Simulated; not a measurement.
# MgCu: a trial structure relaxed, part 3 of 4

Aim: relax MgCu from this start, CrB type (Cmcm, No. 63), and see where it ends.

DFT PBE, scalar-relativistic, plane waves, PAW.

### Step 4. Full relaxation

The input, input.yaml:

```yaml
crystal:
  lattice:
    - [1.4756914444, -5.1512791517, 0.0]
    - [1.4756914444, 5.1512791517, 0.0]
    - [0.0, 0.0, 4.2814795041]
  atoms:
    - { symbol: Mg, position: [0.8423295086, 0.1576704914, 0.75] }
    - { symbol: Mg, position: [0.1576704914, 0.8423295086, 0.25] }
    - { symbol: Cu, position: [0.5674027188, 0.4325972812, 0.75] }
    - { symbol: Cu, position: [0.4325972812, 0.5674027188, 0.25] }
basis:
  ecutwfc: 420
kpoints:
  mp_grid: { grid: [16, 16, 12] }
hamiltonian:
  xc: pbe
scf:
  occupations: { method: gaussian, width: 0.1 }
output:
  forces: true
  stress: true
  eigenvalues: true
  write_density: true
  write_potential: true
  elf: true
  volumetric_format: npy
relax:
  adjacent_minimum: "off"
  f_tol: 0.01
  max_steps: 80
  cell: { stress_tol: 0.05 }
```

Run with:

```console
> dft run input.yaml --threads 1 --pin off --max-ram 2560MiB --backend cpu --events-out ev --progress --plain --runs-dir out
```

What it wrote:

```text
Warning: RAYON_NUM_THREADS=1 ignored (pool sized by the plan → 1); use --threads N
Engine: dft, x86_64-unknown-linux-gnu
Pseudopotentials: kind: paw
Pseudopotential: Mg, paw, valence charge 10, recommended cutoff 420 eV (normal), Mg.paw
Pseudopotential: Cu, paw, valence charge 19, recommended cutoff 420 eV (normal), Cu.paw
Functional definition: PBE
  parameter kappa = 0.804
  parameter beta = 0.06672455060314922
  exchange = pbe_x(kappa = kappa, mu = beta*pi^2/3)
  correlation = pbe_c(beta = beta)
Crystal: 4 atoms, lattice volume = 65.093 Å³
Basis set: ecut = 420 eV, 1259 PW (Γ), exchange–correlation on 72×72×60 points (8 copies of the dense FFT grid, shifted against one another)
Bands: 35, of which v1, the nominal top of the filled ones, is band 29 counted from 1 (28 counted from 0)
Symmetry: 8 space group operations
Space group: Cmcm (ITA 63), of the structure as read, at distance tolerance 4.0e-5 Å
k-points: 511 of 3072
Non-local potential: Mg, projectors of the file, l = 0: 3, l = 1: 2, l = 2: 1
Non-local potential: Cu, projectors of the file, l = 0: 3, l = 1: 2, l = 2: 3, l = 3: 1
PAW form: soft (Blöchl's): semilocal exchange-correlation on the pseudo side does not see the compensation charge
PAW one-centre angular grid: Mg, 110 points (default); XC on 64 Gauss nodes
PAW one-centre angular grid: Cu, 590 points (default); XC on 64 Gauss nodes
Initial density: superposition of atomic densities (neutral atoms: chi_scale 0, normalization atom), corrected by the library's trained network
Initial wavefunctions: pseudopotential atomic-orbital guess
Functional: x = pbe(κ = 0.804, μ = 0.2195149727645171), c = pbe(β = 0.06672455060314922)
SCF iter   1: F=—  HF=-17098.226837 eV  |F-HF|=—  |Δ(HF+E_count)|=         —  Δρ=1.11e-3  dr2=5.29e-4  ethr=1.77e-3  ⟨swp⟩=5.9  Hψ=65578  notcnv=0  defer=32
preconditioner: auto → Kerker (q_TF=auto, 2.676 Å⁻¹)  [metal: Δε(μ)=0.005 eV  Ē_g=7.481 eV  σ=0.100 eV  W_gap=0.03  n_scr=22 (ndim 8)  ℏωp=23.5 eV  f_vac=0.000  D(μ)=1.51/eV (n_scr^D=8)]
SCF iter   2: F=—  HF=-17098.227916 eV  |F-HF|=—  |Δ(HF+E_count)|=   1.08e-3  Δρ=6.72e-4  dr2=2.32e-4  ethr=9.13e-7  ⟨swp⟩=3.0  Hψ=42215  notcnv=0  defer=56
SCF iter   3: F=—  HF=-17098.227926 eV  |F-HF|=—  |Δ(HF+E_count)|=   9.79e-6  Δρ=2.24e-4  dr2=3.52e-5  ethr=3.99e-7  ⟨swp⟩=2.0  Hψ=23781  notcnv=0  defer=56
SCF iter   4: F=—  HF=-17098.227918 eV  |F-HF|=—  |Δ(HF+E_count)|=   7.81e-6  Δρ=1.28e-4  dr2=1.54e-5  ethr=6.08e-8  ⟨swp⟩=2.0  Hψ=24786  notcnv=0  defer=56
SCF iter   5: F=—  HF=-17098.227916 eV  |F-HF|=—  |Δ(HF+E_count)|=   2.79e-6  Δρ=2.96e-5  dr2=1.20e-6  ethr=2.65e-8  ⟨swp⟩=2.0  Hψ=19912  notcnv=0  defer=56
SCF iter   6: F=—  HF=-17098.227915 eV  |F-HF|=—  |Δ(HF+E_count)|=   2.12e-7  Δρ=1.61e-5  dr2=1.91e-7  ethr=2.07e-9  ⟨swp⟩=2.4  Hψ=27778  notcnv=0  defer=56
SCF iter   7: F=-17098.227915 eV  HF=-17098.227915 eV  |F-HF|=1.96e-8  |Δ(HF+E_count)|=   4.04e-8  Δρ=5.45e-6  dr2=1.61e-8  ethr=1.72e-10  ⟨swp⟩=10.4  Hψ=117086  notcnv=0
SCF 1 converged in 7 iterations: F = -17098.227915 eV  dr2 = 1.61e-8
relax step   1: F+E_penalty+E_count = -17098.22791527 eV  Δ(F+E_penalty+E_count) = +0.000e0 eV  max|allowed force component| = 4.779e-2 eV/Å  Δτ_max = 0.0000 Å  P = -0.161 GPa  Ω = 65.093 Å³  (7 SCF iters, dr2 threshold 1.00e-7 eV, accepted)
Crystal: 4 atoms, lattice volume = 64.997 Å³
Initial density: handed on by an earlier stage of this run
Initial wavefunctions: those handed on with the density
iter 1 solved again at ethr=1.39e-6 eV; its pass at ethr=3.10e-3 eV (dr2=8.04e-4 eV) is discarded
SCF iter   1: F=—  HF=-17098.234623 eV  |F-HF|=—  |Δ(HF+E_count)|=         —  Δρ=1.17e-3  dr2=7.98e-4  ethr=1.39e-6  ⟨swp⟩=2.2  Hψ=93798  notcnv=0
preconditioner: auto → Kerker (q_TF=auto, 2.677 Å⁻¹)  [metal: Δε(μ)=0.009 eV  Ē_g=7.474 eV  σ=0.100 eV  W_gap=0.05  n_scr=22 (ndim 8)  ℏωp=23.5 eV  f_vac=0.000  D(μ)=1.45/eV (n_scr^D=8)]
SCF iter   2: F=—  HF=-17098.234493 eV  |F-HF|=—  |Δ(HF+E_count)|=   1.30e-4  Δρ=6.66e-4  dr2=3.66e-4  ethr=1.38e-6  ⟨swp⟩=1.0  Hψ=17885  notcnv=0
SCF iter   3: F=—  HF=-17098.234427 eV  |F-HF|=—  |Δ(HF+E_count)|=   6.65e-5  Δρ=2.80e-4  dr2=6.36e-5  ethr=6.31e-7  ⟨swp⟩=2.5  Hψ=25974  notcnv=0
SCF iter   4: F=—  HF=-17098.234414 eV  |F-HF|=—  |Δ(HF+E_count)|=   1.29e-5  Δρ=1.11e-4  dr2=1.16e-5  ethr=1.10e-7  ⟨swp⟩=2.0  Hψ=23413  notcnv=0
iter 5 did not close the SCF: its close was put off for the readings that it lacked (scf_convergence_deferred on its scf_iter line)
SCF iter   5: F=-17098.234411 eV  HF=-17098.234411 eV  |F-HF|=1.32e-7  |Δ(HF+E_count)|=   3.45e-6  Δρ=1.96e-5  dr2=3.31e-7  ethr=2.00e-8  ⟨swp⟩=2.0  Hψ=23470  notcnv=0
SCF iter   6: F=-17098.234411 eV  HF=-17098.234411 eV  |F-HF|=2.13e-8  |Δ(HF+E_count)|=   1.99e-8  Δρ=7.14e-6  dr2=4.54e-8  ethr=5.71e-10  ⟨swp⟩=6.1  Hψ=114120  notcnv=0
SCF 2 converged in 6 iterations: F = -17098.234411 eV  dr2 = 4.54e-8
relax step   2: F+E_penalty+E_count = -17098.23441062 eV  Δ(F+E_penalty+E_count) = -6.495e-3 eV  max|allowed force component| = 3.045e-2 eV/Å  Δτ_max = 0.0084 Å  P = +0.011 GPa  Ω = 64.997 Å³  energy of the carried Pulay correction = +2.128e-5 eV  (6 SCF iters, dr2 threshold 4.00e-7 eV, accepted)
Crystal: 4 atoms, lattice volume = 65.489 Å³
Basis set: ecut = 420 eV, 1275 PW (Γ), exchange–correlation on 72×72×60 points (8 copies of the dense FFT grid, shifted against one another)
iter 1 solved again at ethr=1.30e-5 eV; its pass at ethr=3.10e-3 eV (dr2=7.52e-3 eV) is discarded
SCF iter   1: F=—  HF=-17098.239795 eV  |F-HF|=—  |Δ(HF+E_count)|=         —  Δρ=3.31e-3  dr2=7.62e-3  ethr=1.30e-5  ⟨swp⟩=1.8  Hψ=87730  notcnv=0
preconditioner: auto → Kerker (q_TF=auto, 2.674 Å⁻¹)  [metal: Δε(μ)=0.003 eV  Ē_g=7.487 eV  σ=0.100 eV  W_gap=0.02  n_scr=22 (ndim 8)  ℏωp=23.4 eV  f_vac=0.000  D(μ)=1.43/eV (n_scr^D=8)]
SCF iter   2: F=—  HF=-17098.238853 eV  |F-HF|=—  |Δ(HF+E_count)|=   9.42e-4  Δρ=1.12e-3  dr2=1.43e-3  ethr=1.30e-5  ⟨swp⟩=2.1  Hψ=20978  notcnv=0
SCF iter   3: F=—  HF=-17098.238591 eV  |F-HF|=—  |Δ(HF+E_count)|=   2.62e-4  Δρ=7.75e-4  dr2=7.06e-4  ethr=2.46e-6  ⟨swp⟩=2.1  Hψ=22325  notcnv=0
SCF iter   4: F=—  HF=-17098.238494 eV  |F-HF|=—  |Δ(HF+E_count)|=   9.70e-5  Δρ=2.20e-4  dr2=3.58e-5  ethr=1.22e-6  ⟨swp⟩=2.1  Hψ=21959  notcnv=0
SCF iter   5: F=—  HF=-17098.238510 eV  |F-HF|=—  |Δ(HF+E_count)|=   1.59e-5  Δρ=4.21e-5  dr2=1.42e-6  ethr=6.18e-8  ⟨swp⟩=2.1  Hψ=24320  notcnv=0
SCF iter   6: F=-17098.238511 eV  HF=-17098.238511 eV  |F-HF|=1.72e-7  |Δ(HF+E_count)|=   8.58e-7  Δρ=2.03e-5  dr2=3.67e-7  ethr=6.90e-10  ⟨swp⟩=9.8  Hψ=137074  notcnv=0
SCF 3 converged in 6 iterations: F = -17098.238511 eV  dr2 = 3.67e-7
  Residual-converged pass: ⟨swp⟩=1.0  Hψ=19943  notcnv=0  max |occ|·‖R‖ = 7.1e-9 eV (tolerance 1.0e-8 eV)  dr2=3.67e-7  dr2_onsite=1.72e-7  max |Δocc| = 2.3e-10
relax step   3: F+E_penalty+E_count = -17098.23851071 eV  Δ(F+E_penalty+E_count) = -4.100e-3 eV  max|allowed force component| = 1.965e-2 eV/Å  Δτ_max = 0.0124 Å  P = -0.108 GPa  Ω = 65.489 Å³  energy of the carried Pulay correction = -8.741e-5 eV  (6 SCF iters, dr2 threshold 4.00e-7 eV, accepted)
Crystal: 4 atoms, lattice volume = 65.165 Å³
Basis set: ecut = 420 eV, 1263 PW (Γ), exchange–correlation on 72×72×60 points (8 copies of the dense FFT grid, shifted against one another)
iter 1 solved again at ethr=5.63e-6 eV; its pass at ethr=3.10e-3 eV (dr2=3.26e-3 eV) is discarded
SCF iter   1: F=—  HF=-17098.239146 eV  |F-HF|=—  |Δ(HF+E_count)|=         —  Δρ=2.46e-3  dr2=3.20e-3  ethr=5.63e-6  ⟨swp⟩=2.0  Hψ=81395  notcnv=0
preconditioner: auto → Kerker (q_TF=auto, 2.676 Å⁻¹)  [metal: Δε(μ)=0.004 eV  Ē_g=7.461 eV  σ=0.100 eV  W_gap=0.02  n_scr=22 (ndim 8)  ℏωp=23.5 eV  f_vac=0.000  D(μ)=1.41/eV (n_scr^D=8)]
SCF iter   2: F=—  HF=-17098.238577 eV  |F-HF|=—  |Δ(HF+E_count)|=   5.69e-4  Δρ=8.30e-4  dr2=4.58e-4  ethr=5.51e-6  ⟨swp⟩=2.0  Hψ=22128  notcnv=0
SCF iter   3: F=—  HF=-17098.238421 eV  |F-HF|=—  |Δ(HF+E_count)|=   1.56e-4  Δρ=5.35e-4  dr2=1.90e-4  ethr=7.89e-7  ⟨swp⟩=2.0  Hψ=23873  notcnv=0
SCF iter   4: F=—  HF=-17098.238409 eV  |F-HF|=—  |Δ(HF+E_count)|=   1.18e-5  Δρ=1.03e-4  dr2=5.32e-6  ethr=3.27e-7  ⟨swp⟩=2.0  Hψ=23399  notcnv=0
SCF iter   5: F=—  HF=-17098.238410 eV  |F-HF|=—  |Δ(HF+E_count)|=   7.66e-7  Δρ=3.14e-5  dr2=3.89e-7  ethr=9.17e-9  ⟨swp⟩=2.0  Hψ=26407  notcnv=0
SCF iter   6: F=-17098.238410 eV  HF=-17098.238411 eV  |F-HF|=6.03e-8  |Δ(HF+E_count)|=   2.92e-7  Δρ=9.75e-6  dr2=1.17e-7  ethr=3.54e-10  ⟨swp⟩=9.8  Hψ=138708  notcnv=0
SCF 4 converged in 6 iterations: F = -17098.238410 eV  dr2 = 1.17e-7
relax step   4: F+E_penalty+E_count = -17098.23841046 eV  Δ(F+E_penalty+E_count) = +1.002e-4 eV  max|allowed force component| = 3.072e-2 eV/Å  Δτ_max = 0.0086 Å  P = +0.325 GPa  Ω = 65.165 Å³  energy of the carried Pulay correction = -1.601e-5 eV  (6 SCF iters, dr2 threshold 2.05e-7 eV, rejected (line search))
Crystal: 4 atoms, lattice volume = 65.422 Å³
Basis set: ecut = 420 eV, 1267 PW (Γ), exchange–correlation on 72×72×60 points (8 copies of the dense FFT grid, shifted against one another)
iter 1 solved again at ethr=2.67e-6 eV; its pass at ethr=3.10e-3 eV (dr2=1.55e-3 eV) is discarded
SCF iter   1: F=—  HF=-17098.239089 eV  |F-HF|=—  |Δ(HF+E_count)|=         —  Δρ=1.65e-3  dr2=1.47e-3  ethr=2.67e-6  ⟨swp⟩=2.1  Hψ=79625  notcnv=0
preconditioner: auto → Kerker (q_TF=auto, 2.674 Å⁻¹)  [metal: Δε(μ)=0.003 eV  Ē_g=7.472 eV  σ=0.100 eV  W_gap=0.02  n_scr=22 (ndim 8)  ℏωp=23.4 eV  f_vac=0.000  D(μ)=1.41/eV (n_scr^D=8)]
SCF iter   2: F=—  HF=-17098.238853 eV  |F-HF|=—  |Δ(HF+E_count)|=   2.36e-4  Δρ=4.55e-4  dr2=1.58e-4  ethr=2.53e-6  ⟨swp⟩=2.0  Hψ=22281  notcnv=0
SCF iter   3: F=—  HF=-17098.238798 eV  |F-HF|=—  |Δ(HF+E_count)|=   5.41e-5  Δρ=3.10e-4  dr2=7.64e-5  ethr=2.72e-7  ⟨swp⟩=2.0  Hψ=23660  notcnv=0
SCF iter   4: F=—  HF=-17098.238809 eV  |F-HF|=—  |Δ(HF+E_count)|=   1.08e-5  Δρ=6.73e-5  dr2=2.58e-6  ethr=1.32e-7  ⟨swp⟩=2.0  Hψ=22976  notcnv=0
SCF iter   5: F=—  HF=-17098.238805 eV  |F-HF|=—  |Δ(HF+E_count)|=   3.90e-6  Δρ=1.77e-5  dr2=1.91e-7  ethr=4.45e-9  ⟨swp⟩=2.0  Hψ=25711  notcnv=0
SCF iter   6: F=—  HF=-17098.238805 eV  |F-HF|=—  |Δ(HF+E_count)|=   7.78e-8  Δρ=5.96e-6  dr2=4.84e-8  ethr=3.29e-10  ⟨swp⟩=2.1  Hψ=26659  notcnv=0
SCF iter   7: F=—  HF=-17098.238805 eV  |F-HF|=—  |Δ(HF+E_count)|=   1.69e-8  Δρ=2.60e-6  dr2=5.67e-9  ethr=8.35e-11  ⟨swp⟩=2.1  Hψ=28679  notcnv=0
SCF iter   8: F=—  HF=-17098.238805 eV  |F-HF|=—  |Δ(HF+E_count)|=   2.00e-9  Δρ=5.24e-7  dr2=1.27e-10  ethr=9.78e-12  ⟨swp⟩=2.0  Hψ=31345  notcnv=0
SCF iter   9: F=-17098.238805 eV  HF=-17098.238805 eV  |F-HF|=7.28e-12  |Δ(HF+E_count)|=    0.00e0  Δρ=2.43e-7  dr2=3.46e-11  ethr=1.00e-12  ⟨swp⟩=6.0  Hψ=85652  notcnv=0
SCF 5 converged in 9 iterations: F = -17098.238805 eV  dr2 = 3.46e-11
relax step   5: F+E_penalty+E_count = -17098.23880541 eV  Δ(F+E_penalty+E_count) = -2.947e-4 eV  max|allowed force component| = 2.082e-3 eV/Å  Δτ_max = 0.0042 Å  P = +0.011 GPa  Ω = 65.422 Å³  energy of the carried Pulay correction = -7.284e-5 eV  (9 SCF iters, accepted)
Initial wavefunctions: pseudopotential atomic-orbital guess (no wavefunctions were taken with the density)
iter 1 solved again at ethr=9.94e-9 eV; its pass at ethr=3.10e-3 eV (dr2=5.76e-6 eV) is discarded
SCF iter   1: F=—  HF=-17098.238159 eV  |F-HF|=—  |Δ(HF+E_count)|=         —  Δρ=4.54e-4  dr2=2.91e-6  ethr=9.94e-9  ⟨swp⟩=4.1  Hψ=119965  notcnv=0
preconditioner: auto → Kerker (q_TF=auto, 2.674 Å⁻¹)  [metal: Δε(μ)=0.005 eV  Ē_g=7.457 eV  σ=0.100 eV  W_gap=0.03  n_scr=22 (ndim 8)  ℏωp=23.4 eV  f_vac=0.000  D(μ)=1.42/eV (n_scr^D=8)]
SCF iter   2: F=—  HF=-17098.238614 eV  |F-HF|=—  |Δ(HF+E_count)|=   4.55e-4  Δρ=2.32e-4  dr2=9.02e-7  ethr=5.02e-9  ⟨swp⟩=1.9  Hψ=20001  notcnv=0
SCF iter   3: F=—  HF=-17098.238763 eV  |F-HF|=—  |Δ(HF+E_count)|=   1.50e-4  Δρ=2.36e-5  dr2=1.40e-7  ethr=1.55e-9  ⟨swp⟩=2.0  Hψ=24396  notcnv=0
SCF iter   4: F=—  HF=-17098.238764 eV  |F-HF|=—  |Δ(HF+E_count)|=   3.51e-7  Δρ=1.47e-6  dr2=1.06e-9  ethr=2.42e-10  ⟨swp⟩=2.0  Hψ=29275  notcnv=0
SCF iter   5: F=—  HF=-17098.238764 eV  |F-HF|=—  |Δ(HF+E_count)|=  2.51e-10  Δρ=1.18e-6  dr2=2.72e-10  ethr=1.83e-12  ⟨swp⟩=2.0  Hψ=32554  notcnv=0
SCF iter   6: F=—  HF=-17098.238764 eV  |F-HF|=—  |Δ(HF+E_count)|=   2.76e-9  Δρ=4.91e-7  dr2=1.05e-10  ethr=1.00e-12  ⟨swp⟩=2.0  Hψ=23632  notcnv=0
SCF iter   7: F=-17098.238764 eV  HF=-17098.238764 eV  |F-HF|=0.00e0  |Δ(HF+E_count)|=  4.37e-11  Δρ=8.25e-8  dr2=5.82e-12  ethr=1.00e-12  ⟨swp⟩=4.3  Hψ=77690  notcnv=0
SCF 6 converged in 7 iterations: F = -17098.238764 eV  dr2 = 5.82e-12
relax step   6: F+E_penalty+E_count = -17098.23876353 eV  Δ(F+E_penalty+E_count) = +4.189e-5 eV  max|allowed force component| = 2.254e-3 eV/Å  Δτ_max = 0.0000 Å  P = +0.013 GPa  Ω = 65.422 Å³  stress off target by 3.98e-2 GPa  SCF on the basis re-selected at this cell (its energy is not comparable with the rows above)  (7 SCF iters)
basis re-selected at this cell: Δ(F+E_penalty+E_count) = +4.189e-5 eV, ΔP = +0.002 GPa vs the last step (what re-selecting the basis moved, of the pressure what is left beyond the Pulay correction that the steps carried, after the strain that the cell walked since its last selection, with what the two solves' SCF thresholds leave and, on support functions, any second-order correction that the steps lacked; it is no measure of the basis error at this ecutwfc). This SCF's stress stands 3.98e-2 GPa from its target on what of the cell is left free (relax.cell.stress_tol is 5.00e-2 GPa) and its largest allowed force component is 2.25e-3 eV/Å (relax.f_tol is 1.00e-2 eV/Å): within both
SCF converged after 7 iterations
Free energy (F): -17098.238764 eV
Harris-Foulkes:  -17098.238764 eV  (|F-HF|=0.00e0)
Internal energy: -17098.231681 eV  (E = F + TS)
E sigma→0 (E₀):  -17098.235222 eV
Entropy (-TS):   -0.007082 eV (-1.771 meV/atom)
Fermi energy:    9.922780 eV
--- Per-component energies (eV) ---
  E_band       = -1601.139932
  E_kinetic    = 751.495139
  E_local      = -13273.101201  (includes V_loc(G=0)·N_el)
  E_nonlocal   = 970.315153
  E_hartree    = 5607.958870
  E_xc         = -236.278036
  E_vxc        = -304.797016  (∫ρ·V_xc dr)
  E_paw        = -3911.143338  (= ΣΔE_a)
  E_vpaw       = -960.970313  (= ΣTr[D̂ρ^β])
  E_aug_tail   = 0.000569  (compensation charges beyond the density's cutoff)
  E_ewald      = -7007.478838
  E_smearing   = -0.007082  (= −TS)
  E_closure    = -0.000000  (closes the sum)
  Σ components = -17098.238764   (vs F -17098.238764, Δ=0.00e0)
--- Forces (eV/Å), atoms counted from 1 ---
  atom   1  Mg    -0.00000000     0.00126563     0.00000000
  atom   2  Mg     0.00000000    -0.00126563    -0.00000000
  atom   3  Cu     0.00000000    -0.00225378    -0.00000000
  atom   4  Cu    -0.00000000     0.00225378     0.00000000
  max |Σ_I F_I| component: 0.00e0 eV/Å
--- Stress (GPa, compression-positive) ---
        0.005036       0.000000       0.000000
        0.000000       0.039767      -0.000000
        0.000000      -0.000000      -0.004355
  P = ⅓ Tr σ = 0.0135 GPa (0.135 kbar)
--- Band table (eV; the first three rows and the last of 511) ---
  k-point 0: bands = ["-102.7202", "-102.7145", "-65.5284", "-65.5266", "-60.1331", "-60.1219", "-60.1059", "-60.0877", "-60.0406", "-60.0348", "-32.2876", "-32.2841", "-32.2751", "-32.2737", "-32.2729", "-32.2680", "1.9762", "5.9522", "6.4785", "6.5214", "6.7574", "6.8044", "7.0780", "7.2920", "7.3475", "7.4051", "7.6359", "8.5532", "8.7634", "9.8617", "12.6278", "16.1664", "16.3522", "16.8534", "17.4930"]
  k-point 1: bands = ["-102.7201", "-102.7146", "-65.5284", "-65.5266", "-60.1330", "-60.1222", "-60.1055", "-60.0880", "-60.0405", "-60.0349", "-32.2876", "-32.2842", "-32.2750", "-32.2737", "-32.2728", "-32.2681", "2.0374", "5.9489", "6.4878", "6.5417", "6.7267", "6.7812", "7.0737", "7.2810", "7.3854", "7.4156", "7.6375", "8.5275", "8.7778", "9.4719", "13.2070", "15.3605", "15.4721", "17.9501", "18.2470"]
  k-point 2: bands = ["-102.7198", "-102.7149", "-65.5283", "-65.5267", "-60.1328", "-60.1230", "-60.1043", "-60.0886", "-60.0402", "-60.0352", "-32.2877", "-32.2845", "-32.2750", "-32.2737", "-32.2725", "-32.2683", "2.2204", "5.9382", "6.5110", "6.5366", "6.6556", "6.7389", "7.0642", "7.2514", "7.4436", "7.4729", "7.6403", "8.2509", "8.8291", "9.0479", "14.2312", "14.4544", "14.4776", "18.5613", "19.3271"]
  k-point 510: bands = ["-102.7173", "-102.7173", "-65.5275", "-65.5275", "-60.1290", "-60.1290", "-60.0953", "-60.0953", "-60.0377", "-60.0377", "-32.2879", "-32.2879", "-32.2731", "-32.2731", "-32.2704", "-32.2704", "4.9833", "4.9833", "5.7332", "5.7332", "6.7223", "6.7223", "6.9296", "6.9296", "7.1014", "7.1014", "7.5800", "7.5800", "8.0201", "8.0201", "16.8715", "16.8715", "18.1077", "18.1077", "19.5869"]
--- Relaxed structure (5 steps of the walk, 4 accepted, 1 SCFs on fresh bases) ---
  F+E_penalty+E_count = -17098.23876353 eV   max|allowed force component| = 2.254e-3 eV/Å   (the final SCF, on the basis selected at the relaxed cell)
  cell:  # Å, volume = 65.4225 Å³
    - [1.524030797562218, -5.092791088983048, -6.50066791912973e-33]
    - [1.524030797562218, 5.092791088983048, 6.324037885969697e-33]
    - [8.71187793634005e-34, 5.3296194434080305e-33, 4.214512273661537]
  atoms:
    - { symbol: Mg, position: [0.8425378408329406, 0.1574621591670594, 0.75] }
    - { symbol: Mg, position: [0.1574621591670594, 0.8425378408329406, 0.25] }
    - { symbol: Cu, position: [0.5674753459376348, 0.4325246540623654, 0.75] }
    - { symbol: Cu, position: [0.4325246540623654, 0.5674753459376348, 0.25] }
```

It took 7.4 min on 1 thread of Intel Xeon Platinum 8259CL at 2.50GHz (Skylake/Cascade Lake), shared host; peak memory 1.1 GiB.

Relaxation path:

| step | energy from step 1 (eV/cell) | largest force component (eV/Å) | pressure (GPa) | volume (Å³) |
| --- | --- | --- | --- | --- |
| 1 | 0.0000 | 0.0478 | -0.16 | 65.09 |
| 2 | -0.0065 | 0.0304 | 0.01 | 65.00 |
| 3 | -0.0106 | 0.0197 | -0.11 | 65.49 |
| 4 | -0.0105 | 0.0307 | 0.33 | 65.17 |
| 5 | -0.0109 | 0.0021 | 0.01 | 65.42 |
| 6 | -0.0108 | 0.0023 | 0.01 | 65.42 |

Step 1 is the start. Step 6 repeats the geometry before it on a plane-wave basis chosen anew for that cell, so its energy need not be comparable with the rows above. Step 4 was tried and not accepted.

Lengths and angles in the start's conventional setting:

|  | before | after | change |
| --- | --- | --- | --- |
| a (Å) | 2.951 | 3.048 | +3.3 % |
| b (Å) | 10.303 | 10.186 | -1.1 % |
| c (Å) | 4.281 | 4.215 | -1.6 % |
| volume (Å³/atom) | 16.27 | 16.36 | +0.5 % |
| shortest distance (Å) | 2.552 | 2.516 | -1.4 % |
| space group (0.01 Å) | Cmcm | Cmcm | same |

The run keeps the 8 symmetry operations of the start, so it could not have lowered the symmetry.

Axes a, b and c in the maps are those of this run's conventional cell (a, b, c = 3.048, 10.186, 4.215 Å).

Density in a lattice plane of the grid's cell (edges 10.19 and 4.21 Å, at 0.000 of the third edge), which holds Mg and Cu.

Ten even steps from '0' (0.08 e/Å³) to '9' (47.91 e/Å³):
```
000000000010000000000000
000250000197000000000000
000000000010000000000000
000000000000000000000000
000000000000001000000000
000000000000079100005200
000000000000001000000000
000000000000000000000000
```
Columns run along the first of these edges and rows up along the second, over one cell in 24 and 8 even steps from the bottom left corner. Atoms in the plane (fractional): Mg at (0.16, 0.75), Mg at (0.84, 0.25), Cu at (0.43, 0.75), Cu at (0.57, 0.25).

ELF in the same plane.

Ten even steps from ' ' (0.04) to '@' (0.83):
```
::::  --==..  ++::::--::..--++++++++====------::
::....==::==  ==::--@@%%::::++++++====----::::::
::::  --==..  ++::::--::..--++++++++====------::
::--::..  ..==++++--::::::::::--++++==..  ..::--
::::------====++++++++--..::--::::++  ..==--  ::
::::::::----====++++++::::%%@@--::==  ==::==....
::::------====++++++++--..::--::::++  ..==--  ::
::--::..  ..==++++--::::::::::--++++==..  ..::--
```
Columns run along the first of these edges and rows up along the second, over one cell in 24 and 8 even steps from the bottom left corner. Atoms in the plane (fractional): Mg at (0.16, 0.75), Mg at (0.84, 0.25), Cu at (0.43, 0.75), Cu at (0.57, 0.25).

Both are smooth fields of the valence electrons: close to the nuclei they are not physical.

Maxima of ELF outside the ion cores: 0.51 on the Mg–Mg line, 1.6 Å from Mg; 0.51 between the atoms, 1.7 Å from Mg.

(Continued in part 4 of 4.)
